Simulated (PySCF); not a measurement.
# C4H5FO2: a tour of settings

Aim: see how C4H5FO2 (`O=C1CCO[C@@H]1F`) answers to the choice of functional, basis, grid and SCF options.

The runs use PySCF 2.14.0, with density-fitted response routines of our own; the level of theory stands in each step. All values are computed, except where a source is named. Atoms count from 0, in the outputs and in this text.

## 1. The starting structure

12 atoms, charge 0, multiplicity 1; geometry from: GFN2-xTB.

Bonds of the start (Å): O0–C1 1.19, C1–C2 1.51, C2–C3 1.53, C3–O4 1.43, O4–C5 1.36, C5–F6 1.39, C5–C1 1.55, C2–H7 1.09, C2–H8 1.09, C3–H9 1.09, C3–H10 1.10, C5–H11 1.09.

## 2. Indirect couplings: PBE0/STO-3G

Job settings and geometry (Å):

```
{"job": {"kind": "j", "xc": "PBE0", "basis": "STO-3G", "scf": {"guess": "vsap", "aux": "def2-universal-jkfit"}}, "charge": 0, "multiplicity": 1}
O     -1.256315     1.985280     0.204980
C     -0.592492     1.003890     0.064735
C     -1.037593    -0.436829    -0.012898
C      0.278838    -1.211428    -0.096511
O      1.245869    -0.280088    -0.588259
C      0.944653     0.954296    -0.092003
F      1.484952     1.119253     1.179964
H     -1.647662    -0.700104     0.849248
H     -1.643369    -0.563323    -0.911792
H      0.259432    -2.042922    -0.799649
H      0.589083    -1.572330     0.890814
H      1.375802     1.743620    -0.714656
```

Method: PBE0/STO-3G indirect spin-spin coupling, non-relativistic, gas phase.

Started as:

```
$ OMP_NUM_THREADS=1 python probes_run.py task.json out
```

This one command runs all jobs of the session in turn.

Output:

```text
final grid: 105712 points
cycle   1  E = -399.2589137015  dE = -1.171e-02  |g| = 1.367e+00  |ddm| = 3.670e+00
cycle   2  E = -396.7687656062  dE =  2.490e+00  |g| = 3.295e+00  |ddm| = 5.392e+00
cycle   3  E = -399.8817725261  dE = -3.113e+00  |g| = 2.367e-01  |ddm| = 4.105e+00
cycle   4  E = -399.8913901238  dE = -9.618e-03  |g| = 1.866e-01  |ddm| = 5.163e-01
cycle   5  E = -399.9010973448  dE = -9.707e-03  |g| = 2.835e-02  |ddm| = 2.053e-01
cycle   6  E = -399.9013450393  dE = -2.477e-04  |g| = 1.181e-02  |ddm| = 4.206e-02
cycle   7  E = -399.9013832250  dE = -3.819e-05  |g| = 3.046e-03  |ddm| = 1.481e-02
cycle   8  E = -399.9013859662  dE = -2.741e-06  |g| = 4.627e-04  |ddm| = 4.244e-03
cycle   9  E = -399.9013860317  dE = -6.550e-08  |g| = 1.258e-04  |ddm| = 7.353e-04
cycle  10  E = -399.9013860367  dE = -5.048e-09  |g| = 2.687e-05  |ddm| = 1.903e-04
cycle  11  E = -399.9013860371  dE = -3.844e-10  |g| = 6.277e-06  |ddm| = 6.686e-05
converged SCF energy = -399.9013860371

Indirect spin-spin couplings (Hz)
  i      j    bonds     total        FC       PSO       DSO        SD
  0 O    1 C    1     29.450    18.525    11.109    -0.184         -
  0 O    2 C    2      1.372     0.186     1.163     0.023         -
  0 O    3 C    3      0.132    -0.106     0.190     0.048         -
  0 O    5 C    2      0.000    -0.129     0.133    -0.004         -
  0 O    6 F    3     15.803     0.346    11.244     0.042     4.170
  0 O    7 H    3     -0.106    -0.682     0.508     0.067         -
  0 O    8 H    3     -0.640    -1.137     0.418     0.080         -
  0 O    9 H    4      0.440     0.025     0.192     0.223         -
  0 O   10 H    4      0.392     0.001     0.209     0.183         -
  0 O   11 H    3      0.232    -0.097     0.299     0.030         -
  1 C    2 C    1     30.338    31.279    -1.271     0.329         -
  1 C    3 C    2     -0.054    -0.088    -0.053     0.088         -
  1 C    4 O    2      0.974     0.903     0.120    -0.048         -
  1 C    5 C    1     29.342    29.751    -0.811     0.403         -
  1 C    6 F    2      3.219     8.676    -4.049     0.313    -1.721
  1 C    7 H    2     -5.911    -5.930    -0.100     0.119         -
  1 C    8 H    2     -7.184    -7.307    -0.047     0.169         -
  1 C    9 H    3      3.262     3.461     0.100    -0.299         -
  1 C   10 H    3      0.252     0.230     0.048    -0.027         -
  1 C   11 H    2     -0.579    -0.676    -0.013     0.110         -
  2 C    3 C    1     27.385    28.021    -0.899     0.263         -
  2 C    4 O    2     -0.102    -0.188     0.111    -0.025         -
  2 C    5 C    2      5.387     5.513    -0.193     0.067         -
  2 C    6 F    3      0.404     0.346     0.365    -0.092    -0.215
  2 C    7 H    1    109.268   108.347    -0.142     1.063         -
  2 C    8 H    1    107.528   106.563    -0.108     1.074         -
  2 C    9 H    2     -3.243    -3.068    -0.068    -0.107         -
  2 C   10 H    2     -3.158    -3.024    -0.100    -0.035         -
  2 C   11 H    3      1.631     2.001     0.030    -0.400         -
  3 C    4 O    1     17.807    17.041     0.944    -0.178         -
  3 C    5 C    2     -1.454    -1.312    -0.179     0.037         -
  3 C    6 F    3     -0.601    -0.855     0.485    -0.021    -0.209
  3 C    7 H    2     -2.759    -2.648    -0.043    -0.068         -
  3 C    8 H    2     -3.998    -3.842    -0.111    -0.045         -
  3 C    9 H    1    115.970   115.187    -0.330     1.114         -
  3 C   10 H    1    113.262   112.451    -0.356     1.168         -
  3 C   11 H    3      5.904     6.435     0.045    -0.576         -
  4 O    5 C    1     20.920    18.042     3.101    -0.222         -
  4 O    6 F    2    -23.387    -0.241   -15.677    -0.058    -7.412
  4 O    7 H    3      0.492     0.316    -0.042     0.217         -
  4 O    8 H    3      0.198     0.121     0.008     0.069         -
  4 O    9 H    2     -7.483    -7.080    -0.390    -0.013         -
  4 O   10 H    2     -2.177    -1.826    -0.350    -0.001         -
  4 O   11 H    2    -11.049   -11.244     0.191     0.004         -
  5 C    6 F    1   -228.886  -219.831   -15.414     1.453     4.906
  5 C    7 H    3      1.168     1.403     0.023    -0.258         -
  5 C    8 H    3      0.336     0.490     0.034    -0.188         -
  5 C    9 H    3      2.925     3.397     0.039    -0.511         -
  5 C   10 H    3     -0.326    -0.140    -0.117    -0.069         -
  5 C   11 H    1    126.604   125.215    -0.249     1.638         -
  6 F    7 H    4      0.268     0.220     0.816    -0.452    -0.316
  6 F    9 H    4      0.533     0.757     1.487    -1.600    -0.111
  6 F   10 H    4      2.537     1.590     0.485     0.676    -0.215
  6 F   11 H    2     30.883    26.096     7.911    -0.092    -3.032
  7 H    8 H    2    -16.495   -15.102     0.534    -1.927         -
  7 H    9 H    3      0.479     1.681     0.305    -1.506         -
  7 H   10 H    3      4.962     4.655    -0.166     0.473         -
  7 H   11 H    4     -2.462    -0.802     0.430    -2.091         -
  8 H    9 H    3      6.263     6.070    -0.146     0.339         -
  8 H   10 H    3      5.878     7.743     0.489    -2.354         -
  8 H   11 H    4     -0.538     0.420     0.246    -1.204         -
  9 H   10 H    2    -10.085    -8.614     0.447    -1.918         -
  9 H   11 H    4     -2.172    -0.497     0.309    -1.983         -
 10 H   11 H    4     -2.083    -0.210     0.391    -2.264         -
```

Run time: 4.3 s. Hardware: 1 thread of Intel Xeon Platinum 8488C, shared host.

This basis has no tight s functions, so the Fermi-contact terms are rough.

A choice of the couplings up to four bonds, sorted by the number of bonds; isotopes 13C, 19F, 1H, 17O:

```csv
pair,bonds,J (Hz),Fermi contact (Hz),dihedral (°)
C5–F6,1,-228.9,-219.8,–
C5–H11,1,126.6,125.2,–
C3–H9,1,116.0,115.2,–
C3–H10,1,113.3,112.5,–
C2–H7,1,109.3,108.3,–
C2–H8,1,107.5,106.6,–
C1–C2,1,30.3,31.3,–
O0–C1,1,29.4,18.5,–
C1–C5,1,29.3,29.8,–
F6–H11,2,30.9,26.1,–
O4–F6,2,-23.4,-0.2,–
H7–H8,2,-16.5,-15.1,–
O4–H11,2,-11.0,-11.2,–
H9–H10,2,-10.1,-8.6,–
O4–H9,2,-7.5,-7.1,–
C1–H8,2,-7.2,-7.3,–
C1–H7,2,-5.9,-5.9,–
C2–C5,2,5.4,5.5,–
O0–F6,3,15.8,0.3,78
H8–H9,3,6.3,6.1,-23
C3–H11,3,5.9,6.4,-158
H8–H10,3,5.9,7.7,-147
H7–H10,3,5.0,4.7,-24
C1–H9,3,3.3,3.5,-139
C5–H9,3,2.9,3.4,156
C2–H11,3,1.6,2.0,140
C5–H7,3,1.2,1.4,127
F6–H10,4,2.5,1.6,–
H7–H11,4,-2.5,-0.8,–
H9–H11,4,-2.2,-0.5,–
H10–H11,4,-2.1,-0.2,–
```

The spin-dipole term was solved for some atoms only; pairs without it lack that part.

The response was solved for the nuclei of C, F, H alone, so couplings that need other nuclei can be missing.

Quadrupole couplings from the field gradients of the same density:

```csv
atom,isotope,eQq/h (MHz),η
O4,17O,12.8,0.96
O0,17O,12.7,0.15
```

## 3. NMR shieldings: PBE0/pcSseg-1 in cyclohexane

The job, as its differences from that of step 2:

```diff
@@ -1,2 +1,2 @@
-{"job": {"kind": "j", "xc": "PBE0", "basis": "STO-3G", "scf": {"guess": "vsap", "aux": "def2-universal-jkfit"}}, "charge": 0, "multiplicity": 1}
+{"job": {"kind": "nmr", "xc": "PBE0", "basis": "pcSseg-1", "solvent": "cyclohexane", "pop": false}, "charge": 0, "multiplicity": 1}
 O     -1.256315     1.985280     0.204980
```

Method: GIAO PBE0/pcSseg-1 NMR shielding, non-relativistic, IEF-PCM cyclohexane.

Output:

```text
coarse grid: 10704 points
cycle   1  E = -404.9916189449  dE =  1.229e+00  |g| = 9.899e-01  |ddm| = 3.154e+00
cycle   2  E = -404.5399115833  dE =  4.517e-01  |g| = 1.865e+00  |ddm| = 1.973e+00
cycle   3  E = -405.1593444114  dE = -6.194e-01  |g| = 2.082e-01  |ddm| = 1.476e+00
cycle   4  E = -405.1663355316  dE = -6.991e-03  |g| = 8.978e-02  |ddm| = 1.877e-01
cycle   5  E = -405.1676249764  dE = -1.289e-03  |g| = 1.617e-02  |ddm| = 6.404e-02
cycle   6  E = -405.1676758021  dE = -5.083e-05  |g| = 5.840e-03  |ddm| = 1.428e-02
cycle   7  E = -405.1676815724  dE = -5.770e-06  |g| = 1.715e-03  |ddm| = 4.458e-03
final grid: 105712 points
cycle   8  E = -405.2374194722  dE = -1.370e-05  |g| = 1.572e-02  |ddm| = 2.819e-02
cycle   9  E = -405.2373184885  dE =  1.010e-04  |g| = 2.844e-02  |ddm| = 2.631e-02
cycle  10  E = -405.2374626953  dE = -1.442e-04  |g| = 2.625e-03  |ddm| = 1.831e-02
cycle  11  E = -405.2374639130  dE = -1.218e-06  |g| = 3.176e-04  |ddm| = 1.705e-03
cycle  12  E = -405.2374639258  dE = -1.274e-08  |g| = 1.742e-04  |ddm| = 3.371e-04
cycle  13  E = -405.2374639318  dE = -6.041e-09  |g| = 3.193e-05  |ddm| = 1.386e-04
cycle  14  E = -405.2374639319  dE = -1.270e-10  |g| = 1.343e-05  |ddm| = 2.302e-05
converged SCF energy = -405.2374639319

GIAO shielding tensors (ppm)
atom      isotropic    diamagn.    paramagn.     s11        s22        s33       span
  0 O     -303.413     397.559    -700.972   -898.233   -395.356    383.351   1281.584
  1 C      -27.234     250.753    -277.987   -105.736    -35.573     59.607    165.343
  2 C      151.014     253.759    -102.745    134.249    145.709    173.085     38.836
  3 C      118.102     245.738    -127.635     76.173    106.664    171.469     95.295
  4 O      233.733     396.274    -162.540    173.303    252.898    274.999    101.696
  5 C       77.814     244.508    -166.694     45.024     92.498     95.921     50.896
  6 F      333.937     473.805    -139.868    225.641    374.931    401.240    175.599
  7 H       29.144      29.296      -0.152     25.811     27.213     34.408      8.597
  8 H       29.164      29.280      -0.116     24.822     27.494     35.177     10.355
  9 H       26.994      28.511      -1.517     22.978     25.933     32.072      9.094
 10 H       26.983      29.040      -2.057     22.762     25.925     32.261      9.498
 11 H       26.135      27.971      -1.835     22.077     26.129     30.200      8.123
```

Wall time 14 s (1 thread of Intel Xeon Platinum 8488C, shared host); peak memory 0.78 GiB.

The references, computed at this level on geometries of the same kind, shield at (ppm): ¹H TMS 31.71, ¹³C TMS 187.3, ¹⁹F CFCl3 172.4, ¹⁷O H2O 339.7. Their shielding less the atom's gives the shift. The references are single molecules in the same continuum, so shifts against H2O, NH3, PH3, H3PO4 or CFCl3 are not on the usual liquid scales and can be off by tens of ppm.

```csv
atoms,environment,σ (ppm),δ (ppm)
C1,ketone carbonyl carbon,-27.2,214.5
C5,"sp3 CH bonded to F and O, α to a carbonyl",77.8,109.5
C3,sp3 CH2 bonded to O,118.1,69.2
C2,sp3 CH2 α to a carbonyl,151.0,36.3
H11,"hydrogen on an sp3 CH bonded to F and O, α to a carbonyl",26.14,5.57
H10,hydrogen on an sp3 CH2 bonded to O,26.98,4.72
H9,hydrogen on an sp3 CH2 bonded to O,26.99,4.71
H7,hydrogen on an sp3 CH2 α to a carbonyl,29.14,2.56
H8,hydrogen on an sp3 CH2 α to a carbonyl,29.16,2.54
O0,ketone oxygen,-303.4,643.1
O4,ether oxygen,233.7,105.9
F6,fluorine on an sp3 carbon,333.9,-161.5
```

Ring of atoms C1, C2, C3, O4, C5: NICS(0) -0.6, NICS(1) -2.2, NICS(1)zz -4.3 ppm (means of both faces).

(Continued in part 2 of 2.)
